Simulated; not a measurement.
# GaP (SC16): the structure under pressure, part 3 of 4


DFT PBE, scalar-relativistic, plane waves, PAW. Earlier steps stand in the parts before.

### Step 4. Cell and atoms relaxed at 24 GPa

It takes the final geometry of step 3.

Input file input.yaml:

```yaml
crystal:
  lattice:
    - [6.363145253, 0.0, 0.0]
    - [0.0, 6.363145253, 0.0]
    - [0.0, 0.0, 6.363145253]
  atoms:
    - { symbol: Ga, position: [0.1093159025, 0.1093159025, 0.1093159025] }
    - { symbol: Ga, position: [0.8906840975, 0.8906840975, 0.8906840975] }
    - { symbol: Ga, position: [0.3906840975, 0.8906840975, 0.6093159025] }
    - { symbol: Ga, position: [0.6093159025, 0.1093159025, 0.3906840975] }
    - { symbol: Ga, position: [0.6093159025, 0.3906840975, 0.8906840975] }
    - { symbol: Ga, position: [0.3906840975, 0.6093159025, 0.1093159025] }
    - { symbol: Ga, position: [0.8906840975, 0.6093159025, 0.3906840975] }
    - { symbol: Ga, position: [0.1093159025, 0.3906840975, 0.6093159025] }
    - { symbol: P, position: [0.5997808283, 0.5997808283, 0.5997808283] }
    - { symbol: P, position: [0.4002191717, 0.4002191717, 0.4002191717] }
    - { symbol: P, position: [0.9002191717, 0.4002191717, 0.0997808283] }
    - { symbol: P, position: [0.0997808283, 0.5997808283, 0.9002191717] }
    - { symbol: P, position: [0.0997808283, 0.9002191717, 0.4002191717] }
    - { symbol: P, position: [0.9002191717, 0.0997808283, 0.5997808283] }
    - { symbol: P, position: [0.4002191717, 0.0997808283, 0.9002191717] }
    - { symbol: P, position: [0.5997808283, 0.9002191717, 0.0997808283] }
scf:
  occupations: { method: gaussian, width: 0.03 }
output:
  forces: true
  stress: true
  eigenvalues: true
hamiltonian:
  xc: pbe
basis:
  ecutwfc: 500
kpoints:
  mp_grid: { grid: [6, 6, 6] }
relax:
  f_tol: 0.005
  max_steps: 60
  cell: { stress_tol: 0.05, p_target: 24 }
```

On the command line:

```bash
$ dft run input.yaml --threads 4 --pin off --max-ram 10240MiB --backend cpu --events-out ev --progress --plain --runs-dir out
```

Standard output:

```text
Warning: RAYON_NUM_THREADS=4 ignored (pool sized by the plan → 4); use --threads N
Engine: dft, x86_64-unknown-linux-gnu
Pseudopotentials: kind: paw
Pseudopotential: Ga, paw, valence charge 13, recommended cutoff 420 eV (normal), Ga.paw
Pseudopotential: P, paw, valence charge 5, recommended cutoff 420 eV (normal), P.paw
Functional definition: PBE
  parameter kappa = 0.804
  parameter beta = 0.06672455060314922
  exchange = pbe_x(kappa = kappa, mu = beta*pi^2/3)
  correlation = pbe_c(beta = beta)
Crystal: 16 atoms, lattice volume = 257.641 Å³
Basis set: ecut = 500 eV, 6619 PW (Γ), exchange–correlation on 96×96×96 points (8 copies of the dense FFT grid, shifted against one another)
Bands: 88, of which v1, the nominal top of the filled ones, is band 72 counted from 1 (71 counted from 0)
Symmetry: 24 space group operations
Space group: Pa-3 (ITA 205), of the structure as read, at distance tolerance 6.4e-5 Å
k-points: 24 of 216
Non-local potential: Ga, projectors of the file, l = 0: 2, l = 1: 2, l = 2: 3, l = 3: 1
Non-local potential: P, projectors of the file, l = 0: 2, l = 1: 2, l = 2: 2
PAW form: soft (Blöchl's): semilocal exchange-correlation on the pseudo side does not see the compensation charge
PAW one-centre angular grid: Ga, 590 points (default); XC on 64 Gauss nodes
PAW one-centre angular grid: P, 110 points (default); XC on 64 Gauss nodes
Initial density: superposition of atomic densities (neutral atoms: chi_scale 0, normalization atom), corrected by the library's trained network
Initial wavefunctions: pseudopotential atomic-orbital guess
Functional: x = pbe(κ = 0.804, μ = 0.2195149727645171), c = pbe(β = 0.06672455060314922)
SCF iter   1: F=—  HF=-36308.115828 eV  |F-HF|=—  |Δ(HF+E_count)|=         —  Δρ=3.07e-3  dr2=2.15e-2  ethr=1.77e-3  ⟨swp⟩=8.0  Hψ=8968  notcnv=0  defer=52
preconditioner: auto → Kerker (q_TF=auto, 2.476 Å⁻¹)  [metal: Δε(μ)=0.021 eV  Ē_g=13.933 eV  σ=0.030 eV  W_gap=0.38  n_scr=80 (ndim 8)  ℏωp=27.8 eV  f_vac=0.000  D(μ)=3.79/eV (n_scr^D=18)]
SCF iter   2: F=—  HF=-36308.112465 eV  |F-HF|=—  |Δ(HF+E_count)|=   3.36e-3  Δρ=1.86e-3  dr2=8.73e-3  ethr=1.50e-5  ⟨swp⟩=3.0  Hψ=3557  notcnv=0  defer=229
SCF iter   3: F=—  HF=-36308.111247 eV  |F-HF|=—  |Δ(HF+E_count)|=   1.22e-3  Δρ=3.08e-4  dr2=1.87e-4  ethr=6.06e-6  ⟨swp⟩=2.0  Hψ=2554  notcnv=0  defer=229
SCF iter   4: F=—  HF=-36308.111273 eV  |F-HF|=—  |Δ(HF+E_count)|=   2.58e-5  Δρ=1.49e-4  dr2=5.88e-5  ethr=1.30e-7  ⟨swp⟩=2.0  Hψ=3594  notcnv=0  defer=229
SCF iter   5: F=—  HF=-36308.111411 eV  |F-HF|=—  |Δ(HF+E_count)|=   1.39e-4  Δρ=1.04e-4  dr2=1.70e-5  ethr=4.08e-8  ⟨swp⟩=2.0  Hψ=3592  notcnv=0  defer=229
SCF iter   6: F=—  HF=-36308.111402 eV  |F-HF|=—  |Δ(HF+E_count)|=   9.71e-6  Δρ=3.38e-5  dr2=2.15e-6  ethr=1.18e-8  ⟨swp⟩=2.4  Hψ=3386  notcnv=0  defer=229
SCF iter   7: F=-36308.111401 eV  HF=-36308.111401 eV  |F-HF|=4.07e-8  |Δ(HF+E_count)|=   6.87e-7  Δρ=4.53e-6  dr2=5.82e-8  ethr=6.94e-11  ⟨swp⟩=11.7  Hψ=12846  notcnv=0
SCF 1 converged in 7 iterations: F = -36308.111401 eV  dr2 = 5.82e-8
relax step   1: F+E_penalty+E_count = -36308.11140084 eV  Δ(F+E_penalty+E_count) = +0.000e0 eV  max|allowed force component| = 3.204e-3 eV/Å  Δτ_max = 0.0000 Å  P = +18.001 GPa  Ω = 257.641 Å³  (7 SCF iters, dr2 threshold 1.00e-7 eV, accepted)
Crystal: 16 atoms, lattice volume = 247.992 Å³
Basis set: ecut = 500 eV, 6355 PW (Γ), exchange–correlation on 96×96×96 points (8 copies of the dense FFT grid, shifted against one another)
Initial density: handed on by an earlier stage of this run
Initial wavefunctions: those handed on with the density
iter 1 solved again at ethr=6.93e-6 eV; its pass at ethr=3.10e-3 eV (dr2=9.98e-3 eV) is discarded
SCF iter   1: F=—  HF=-36306.867612 eV  |F-HF|=—  |Δ(HF+E_count)|=         —  Δρ=2.32e-3  dr2=1.02e-2  ethr=6.93e-6  ⟨swp⟩=3.7  Hψ=9765  notcnv=0
preconditioner: auto → Resta (q_TF=auto, 2.492 Å⁻¹)  ε∞=5.1  [insulator: Δε(μ)=0.060 eV  Ē_g=14.047 eV  σ=0.030 eV  W_gap=0.84  n_scr=80 (ndim 8)  ℏωp=28.3 eV  f_vac=0.000  D(μ)=1.86/eV (n_scr^D=6)  ε∞_Penn≈5.1]
SCF iter   2: F=—  HF=-36306.865860 eV  |F-HF|=—  |Δ(HF+E_count)|=   1.75e-3  Δρ=1.21e-3  dr2=2.71e-3  ethr=6.93e-6  ⟨swp⟩=2.1  Hψ=3809  notcnv=0
SCF iter   3: F=—  HF=-36306.865688 eV  |F-HF|=—  |Δ(HF+E_count)|=   1.72e-4  Δρ=4.32e-4  dr2=2.76e-4  ethr=1.88e-6  ⟨swp⟩=2.6  Hψ=3837  notcnv=0
SCF iter   4: F=—  HF=-36306.865571 eV  |F-HF|=—  |Δ(HF+E_count)|=   1.18e-4  Δρ=1.27e-4  dr2=3.50e-5  ethr=1.92e-7  ⟨swp⟩=2.0  Hψ=3857  notcnv=0
SCF iter   5: F=—  HF=-36306.865582 eV  |F-HF|=—  |Δ(HF+E_count)|=   1.14e-5  Δρ=2.68e-5  dr2=1.72e-6  ethr=2.43e-8  ⟨swp⟩=3.0  Hψ=4233  notcnv=0
SCF iter   6: F=-36306.865583 eV  HF=-36306.865583 eV  |F-HF|=3.23e-8  |Δ(HF+E_count)|=   7.64e-7  Δρ=5.40e-6  dr2=4.76e-8  ethr=1.11e-9  ⟨swp⟩=8.0  Hψ=9596  notcnv=0
SCF 2 converged in 6 iterations: F = -36306.865583 eV  dr2 = 4.76e-8
relax step   2: F+E_penalty+E_count = -36306.86558286 eV  Δ(F+E_penalty+E_count) = +1.246e0 eV  max|allowed force component| = 5.378e-2 eV/Å  Δτ_max = 0.0076 Å  P = +23.728 GPa  Ω = 247.992 Å³  energy of the carried Pulay correction = +1.036e-3 eV  (6 SCF iters, dr2 threshold 1.60e-6 eV, accepted)
Crystal: 16 atoms, lattice volume = 247.209 Å³
Basis set: ecut = 500 eV, 6235 PW (Γ), exchange–correlation on 96×96×96 points (8 copies of the dense FFT grid, shifted against one another)
iter 1 solved again at ethr=2.95e-7 eV; its pass at ethr=3.10e-3 eV (dr2=4.25e-4 eV) is discarded
SCF iter   1: F=—  HF=-36306.752547 eV  |F-HF|=—  |Δ(HF+E_count)|=         —  Δρ=4.12e-4  dr2=4.27e-4  ethr=2.95e-7  ⟨swp⟩=3.0  Hψ=8846  notcnv=0
preconditioner: auto → Resta (q_TF=auto, 2.493 Å⁻¹)  ε∞=5.1  [insulator: Δε(μ)=0.068 eV  Ē_g=14.077 eV  σ=0.030 eV  W_gap=0.89  n_scr=80 (ndim 8)  ℏωp=28.3 eV  f_vac=0.000  D(μ)=1.41/eV (n_scr^D=6)  ε∞_Penn≈5.1]
SCF iter   2: F=—  HF=-36306.752457 eV  |F-HF|=—  |Δ(HF+E_count)|=   9.01e-5  Δρ=2.06e-4  dr2=9.90e-5  ethr=2.95e-7  ⟨swp⟩=2.9  Hψ=3709  notcnv=0
SCF iter   3: F=—  HF=-36306.752547 eV  |F-HF|=—  |Δ(HF+E_count)|=   9.05e-5  Δρ=5.12e-5  dr2=4.01e-6  ethr=6.87e-8  ⟨swp⟩=2.0  Hψ=3834  notcnv=0
SCF iter   4: F=—  HF=-36306.752545 eV  |F-HF|=—  |Δ(HF+E_count)|=   2.48e-6  Δρ=2.27e-5  dr2=7.84e-7  ethr=2.79e-9  ⟨swp⟩=2.0  Hψ=3843  notcnv=0
SCF iter   5: F=-36306.752545 eV  HF=-36306.752545 eV  |F-HF|=7.86e-9  |Δ(HF+E_count)|=   2.36e-8  Δρ=4.71e-6  dr2=4.01e-8  ethr=1.28e-10  ⟨swp⟩=8.2  Hψ=9950  notcnv=0
SCF 3 converged in 5 iterations: F = -36306.752545 eV  dr2 = 4.01e-8
relax step   3: F+E_penalty+E_count = -36306.75254499 eV  Δ(F+E_penalty+E_count) = +1.130e-1 eV  max|allowed force component| = 3.867e-2 eV/Å  Δτ_max = 0.0042 Å  P = +24.138 GPa  Ω = 247.209 Å³  energy of the carried Pulay correction = +1.122e-3 eV  (5 SCF iters, dr2 threshold 1.85e-7 eV, accepted)
[... 10 lines left out ...]
relax step   4: F+E_penalty+E_count = -36306.71762920 eV  Δ(F+E_penalty+E_count) = +3.492e-2 eV  max|allowed force component| = 1.146e-2 eV/Å  Δτ_max = 0.0062 Å  P = +24.111 GPa  Ω = 246.955 Å³  energy of the carried Pulay correction = +1.150e-3 eV  (6 SCF iters, dr2 threshold 9.35e-8 eV, accepted)
[... 9 lines left out ...]
relax step   5: F+E_penalty+E_count = -36306.73151883 eV  Δ(F+E_penalty+E_count) = -1.389e-2 eV  max|allowed force component| = 5.087e-4 eV/Å  Δτ_max = 0.0015 Å  P = +23.998 GPa  Ω = 247.047 Å³  energy of the carried Pulay correction = +1.140e-3 eV  (5 SCF iters, dr2 threshold 3.07e-8 eV, accepted)
Initial wavefunctions: pseudopotential atomic-orbital guess (no wavefunctions were taken with the density)
iter 1 solved again at ethr=1.26e-7 eV; its pass at ethr=3.10e-3 eV (dr2=1.82e-4 eV) is discarded
SCF iter   1: F=—  HF=-36306.730560 eV  |F-HF|=—  |Δ(HF+E_count)|=         —  Δρ=3.13e-5  dr2=7.12e-7  ethr=1.26e-7  ⟨swp⟩=4.2  Hψ=15979  notcnv=0
preconditioner: auto → Resta (q_TF=auto, 2.494 Å⁻¹)  ε∞=5.1  [insulator: Δε(μ)=0.061 eV  Ē_g=14.079 eV  σ=0.030 eV  W_gap=0.82  n_scr=80 (ndim 8)  ℏωp=28.3 eV  f_vac=0.000  D(μ)=1.65/eV (n_scr^D=6)  ε∞_Penn≈5.1]
SCF iter   2: F=—  HF=-36306.730532 eV  |F-HF|=—  |Δ(HF+E_count)|=   2.74e-5  Δρ=2.53e-5  dr2=6.28e-7  ethr=4.95e-10  ⟨swp⟩=3.0  Hψ=4045  notcnv=0
SCF iter   3: F=—  HF=-36306.730533 eV  |F-HF|=—  |Δ(HF+E_count)|=   1.73e-7  Δρ=3.02e-6  dr2=8.09e-9  ethr=4.36e-10  ⟨swp⟩=2.0  Hψ=3837  notcnv=0
SCF iter   4: F=—  HF=-36306.730532 eV  |F-HF|=—  |Δ(HF+E_count)|=   7.77e-8  Δρ=8.15e-7  dr2=6.92e-10  ethr=5.62e-12  ⟨swp⟩=3.4  Hψ=5348  notcnv=0
SCF iter   5: F=-36306.730532 eV  HF=-36306.730532 eV  |F-HF|=1.02e-10  |Δ(HF+E_count)|=   4.19e-9  Δρ=2.52e-7  dr2=6.46e-11  ethr=1.00e-12  ⟨swp⟩=7.2  Hψ=9646  notcnv=0
SCF 6 converged in 5 iterations: F = -36306.730532 eV  dr2 = 6.46e-11
relax step   6: F+E_penalty+E_count = -36306.73053246 eV  Δ(F+E_penalty+E_count) = +9.864e-4 eV  max|allowed force component| = 4.893e-4 eV/Å  Δτ_max = 0.0000 Å  P = +23.993 GPa  Ω = 247.047 Å³  stress off target by 6.88e-3 GPa  SCF on the basis re-selected at this cell (its energy is not comparable with the rows above)  (5 SCF iters)
basis re-selected at this cell: Δ(F+E_penalty+E_count) = +9.864e-4 eV, ΔP = -0.005 GPa vs the last step (what re-selecting the basis moved, of the pressure what is left beyond the Pulay correction that the steps carried, after the strain that the cell walked since its last selection, with what the two solves' SCF thresholds leave and, on support functions, any second-order correction that the steps lacked; it is no measure of the basis error at this ecutwfc). This SCF's stress stands 6.88e-3 GPa from its target on what of the cell is left free (relax.cell.stress_tol is 5.00e-2 GPa) and its largest allowed force component is 4.89e-4 eV/Å (relax.f_tol is 5.00e-3 eV/Å): within both
SCF converged after 5 iterations
Free energy (F): -36306.730532 eV
Harris-Foulkes:  -36306.730532 eV  (|F-HF|=1.02e-10)
Internal energy: -36306.729792 eV  (E = F + TS)
E sigma→0 (E₀):  -36306.730162 eV
Entropy (-TS):   -0.000741 eV (-0.046 meV/atom)
Fermi energy:    11.584508 eV
--- Per-component energies (eV) ---
  E_band       = 18.722511
  E_kinetic    = 1537.818516
  E_local      = -15770.142085  (includes V_loc(G=0)·N_el)
  E_nonlocal   = 3659.929898
  E_hartree    = 7445.659591
  E_xc         = -1071.291886
  E_vxc        = -985.321822  (∫ρ·V_xc dr)
  E_paw        = -20445.978979  (= ΣΔE_a)
  E_vpaw       = -3314.881154  (= ΣTr[D̂ρ^β])
  E_aug_tail   = -0.000318  (compensation charges beyond the density's cutoff)
  E_ewald      = -11662.724528
  E_smearing   = -0.000741  (= −TS)
  E_closure    = -0.000000  (closes the sum)
  Σ components = -36306.730532   (vs F -36306.730532, Δ=0.00e0)
--- Forces (eV/Å), atoms counted from 1 ---
  atom   1  Ga     0.00048931     0.00048931     0.00048931
  atom   2  Ga    -0.00048931    -0.00048931    -0.00048931
  atom   3  Ga    -0.00048931    -0.00048931     0.00048931
  atom   4  Ga     0.00048931     0.00048931    -0.00048931
  atom   5  Ga     0.00048931    -0.00048931    -0.00048931
  atom   6  Ga    -0.00048931     0.00048931     0.00048931
  atom   7  Ga    -0.00048931     0.00048931    -0.00048931
  atom   8  Ga     0.00048931    -0.00048931     0.00048931
  atom   9  P      0.00000935     0.00000935     0.00000935
  atom  10  P     -0.00000935    -0.00000935    -0.00000935
  atom  11  P     -0.00000935    -0.00000935     0.00000935
  atom  12  P      0.00000935     0.00000935    -0.00000935
  atom  13  P      0.00000935    -0.00000935    -0.00000935
  atom  14  P     -0.00000935     0.00000935     0.00000935
  atom  15  P     -0.00000935     0.00000935    -0.00000935
  atom  16  P      0.00000935    -0.00000935     0.00000935
  max |Σ_I F_I| component: 5.58e-17 eV/Å
--- Stress (GPa, compression-positive) ---
       23.993124      -0.000000       0.000000
       -0.000000      23.993124      -0.000000
        0.000000      -0.000000      23.993124
  P = ⅓ Tr σ = 23.9931 GPa (239.931 kbar)
--- Band table (eV; the first three rows and the last of 24) ---
  k-point 0: bands = ["-4.3294", "-4.1554", "-4.1554", "-4.1554", "-3.9665", "-3.9665", "-3.9665", "-3.9283", "-3.9283", "-3.9283", "-3.8710", "-3.8710", "-3.8710", "-3.8495", "-3.8495", "-3.8495", "-3.8246", "-3.8246", "-3.8103", "-3.8103", "-3.7909", "-3.7909", "-3.7909", "-3.7834", "-3.7834", "-3.7797", "-3.7797", "-3.7797", "-3.7217", "-3.6087", "-3.6087", "-3.6087", "-3.5797", "-3.5797", "-3.5797", "-3.5796", "-3.5796", "-3.5715", "-3.5715", "-3.5715", "-3.4962", "-1.4185", "-1.4185", "-1.4185", "0.5195", "0.5195", "0.5195", "1.2498", "3.4307", "3.4307", "3.4307", "4.0164", "4.0164", "4.0164", "5.3133", "5.4224", "5.4224", "6.0675", "6.0675", "6.0675", "6.9281", "6.9281", "6.9281", "8.1699", "8.1699", "8.1699", "9.3614", "9.3614", "10.5631", "11.1105", "12.1704", "12.1704", "12.1704", "14.1151", "14.1151", "14.1151", "14.2465", "14.2465", "14.2465", "14.7687", "14.7687", "14.7687", "14.9552", "15.2911", "15.2911", "15.2911", "15.7832", "15.9936"]
  k-point 1: bands = ["-4.3031", "-4.1580", "-4.1498", "-4.1460", "-3.9807", "-3.9738", "-3.9667", "-3.9331", "-3.9280", "-3.9196", "-3.8837", "-3.8688", "-3.8679", "-3.8489", "-3.8455", "-3.8442", "-3.8263", "-3.8195", "-3.8148", "-3.8109", "-3.7935", "-3.7926", "-3.7889", "-3.7868", "-3.7838", "-3.7837", "-3.7816", "-3.7805", "-3.7049", "-3.6124", "-3.6100", "-3.6057", "-3.5942", "-3.5830", "-3.5806", "-3.5805", "-3.5804", "-3.5749", "-3.5741", "-3.5679", "-3.4145", "-1.7218", "-1.3907", "-1.3897", "0.5567", "0.5906", "0.7520", "1.1616", "2.9175", "3.1731", "3.5793", "3.8307", "4.0303", "4.6766", "4.9791", "5.1398", "5.8636", "6.2004", "6.4731", "6.5892", "6.5959", "6.6430", "7.3352", "7.9169", "8.4955", "8.5302", "8.8605", "9.3849", "10.9795", "10.9927", "11.5013", "11.7908", "11.9478", "13.2398", "13.7024", "14.0075", "14.1863", "14.2211", "14.5386", "14.5956", "14.6360", "14.8723", "15.0928", "15.1770", "15.4745", "15.6052", "15.8904", "15.9554"]
  k-point 2: bands = ["-4.2461", "-4.1689", "-4.1341", "-4.1249", "-4.0099", "-3.9957", "-3.9644", "-3.9446", "-3.9242", "-3.9017", "-3.8975", "-3.8596", "-3.8594", "-3.8506", "-3.8353", "-3.8340", "-3.8327", "-3.8313", "-3.8176", "-3.8168", "-3.7969", "-3.7949", "-3.7915", "-3.7899", "-3.7873", "-3.7840", "-3.7840", "-3.7830", "-3.6714", "-3.6183", "-3.6173", "-3.6102", "-3.5989", "-3.5900", "-3.5826", "-3.5821", "-3.5816", "-3.5800", "-3.5682", "-3.5633", "-3.1940", "-2.2903", "-1.3307", "-1.3289", "0.6488", "0.7796", "0.9619", "1.0264", "2.4959", "2.7412", "3.4823", "3.9156", "4.1842", "4.6244", "5.0128", "5.3014", "6.1386", "6.2597", "6.6533", "6.8297", "7.1069", "7.3380", "7.6537", "7.8270", "7.9174", "8.6547", "9.0641", "9.4224", "10.3519", "10.9184", "11.3233", "11.5619", "11.8577", "12.1242", "12.9953", "13.3196", "13.8390", "14.0809", "14.1191", "14.5426", "14.7747", "14.8905", "15.0015", "15.3636", "15.4039", "15.7044", "16.1388", "16.4794"]
  k-point 23: bands = ["-4.0765", "-4.0765", "-4.0765", "-4.0765", "-4.0278", "-4.0278", "-4.0278", "-4.0278", "-3.9244", "-3.9244", "-3.9244", "-3.9244", "-3.8571", "-3.8571", "-3.8571", "-3.8571", "-3.8503", "-3.8503", "-3.8503", "-3.8503", "-3.7787", "-3.7787", "-3.7787", "-3.7787", "-3.7716", "-3.7716", "-3.7716", "-3.7716", "-3.6175", "-3.6175", "-3.6175", "-3.6175", "-3.5886", "-3.5886", "-3.5886", "-3.5886", "-3.5853", "-3.5853", "-3.5853", "-3.5853", "-1.9315", "-1.9315", "-1.9315", "-1.9315", "-0.1175", "-0.1175", "-0.1175", "-0.1175", "4.3274", "4.3274", "4.3274", "4.3274", "5.8204", "5.8204", "5.8204", "5.8204", "6.6793", "6.6793", "6.6793", "6.6793", "7.1737", "7.1737", "7.1737", "7.1737", "8.0779", "8.0779", "8.0779", "8.0779", "9.3272", "9.3272", "9.3272", "9.3272", "13.5891", "13.5891", "13.5891", "13.5891", "13.7845", "13.7845", "13.7845", "13.7845", "15.0376", "15.0376", "15.0376", "15.0376", "15.4555", "15.4555", "15.4555", "15.4555"]
--- Relaxed structure (5 steps of the walk, 5 accepted, 1 SCFs on fresh bases) ---
  F+E_penalty+E_count = -36306.73053246 eV   max|allowed force component| = 4.893e-4 eV/Å   (the final SCF, on the basis selected at the relaxed cell)
  cell:  # Å, volume = 247.0468 Å³
    - [6.274701529052441, -4.5453952864564157e-32, -4.012354050806741e-36]
    - [-4.5453952864564157e-32, 6.274701529052441, -2.2273039250768296e-52]
    - [-4.012354050806741e-36, 0.0, 6.274701529052441]
  atoms:
    - { symbol: Ga, position: [0.11077970333738404, 0.11077970333738404, 0.11077970333738404] }
    - { symbol: Ga, position: [0.8892202966626159, 0.8892202966626159, 0.8892202966626159] }
    - { symbol: Ga, position: [0.389220296662616, 0.8892202966626159, 0.6107797033373841] }
    - { symbol: Ga, position: [0.6107797033373841, 0.11077970333738404, 0.389220296662616] }
    - { symbol: Ga, position: [0.6107797033373841, 0.389220296662616, 0.8892202966626159] }
    - { symbol: Ga, position: [0.389220296662616, 0.6107797033373841, 0.11077970333738404] }
    - { symbol: Ga, position: [0.8892202966626159, 0.6107797033373841, 0.389220296662616] }
    - { symbol: Ga, position: [0.11077970333738404, 0.389220296662616, 0.6107797033373841] }
    - { symbol: P, position: [0.601239513478885, 0.601239513478885, 0.601239513478885] }
    - { symbol: P, position: [0.39876048652111495, 0.39876048652111495, 0.39876048652111495] }
    - { symbol: P, position: [0.898760486521115, 0.39876048652111495, 0.10123951347888502] }
    - { symbol: P, position: [0.10123951347888502, 0.601239513478885, 0.898760486521115] }
    - { symbol: P, position: [0.10123951347888502, 0.898760486521115, 0.39876048652111495] }
    - { symbol: P, position: [0.898760486521115, 0.10123951347888502, 0.601239513478885] }
    - { symbol: P, position: [0.39876048652111495, 0.10123951347888502, 0.898760486521115] }
    - { symbol: P, position: [0.601239513478885, 0.898760486521115, 0.10123951347888502] }
```

Run time: 1.8 min. Hardware: 4 threads of Intel Xeon at 2.70GHz, shared host; peak memory 1.3 GiB.

Relaxation path:

```csv
step,energy from step 1 (eV/cell),largest force component (eV/Å),pressure (GPa),volume (Å³)
1,0.0000,0.0032,18.00,257.64
2,1.2458,0.0538,23.73,247.99
3,1.3589,0.0387,24.14,247.21
4,1.3938,0.0115,24.11,246.96
5,1.3799,0.0005,24.00,247.05
6,1.3809,0.0005,23.99,247.05
```

Step 1 is the start. Step 6 repeats the geometry before it on a plane-wave basis chosen anew for that cell, so its energy need not be comparable with the rows above.

«Before» is this run's own start.

|  | before | after | change |
| --- | --- | --- | --- |
| a (Å) | 6.363 | 6.275 | -1.4 % |
| b (Å) | 6.363 | 6.275 | -1.4 % |
| c (Å) | 6.363 | 6.275 | -1.4 % |
| volume (Å³/atom) | 16.10 | 15.44 | -4.1 % |
| shortest distance (Å) | 2.199 | 2.201 | +0.1 % |
| space group (0.01 Å) | Pa-3 | Pa-3 | same |

Forces and stress were held to the start's 24 operations: a distortion of lower symmetry was not tested.

[end of part 3 of 4]
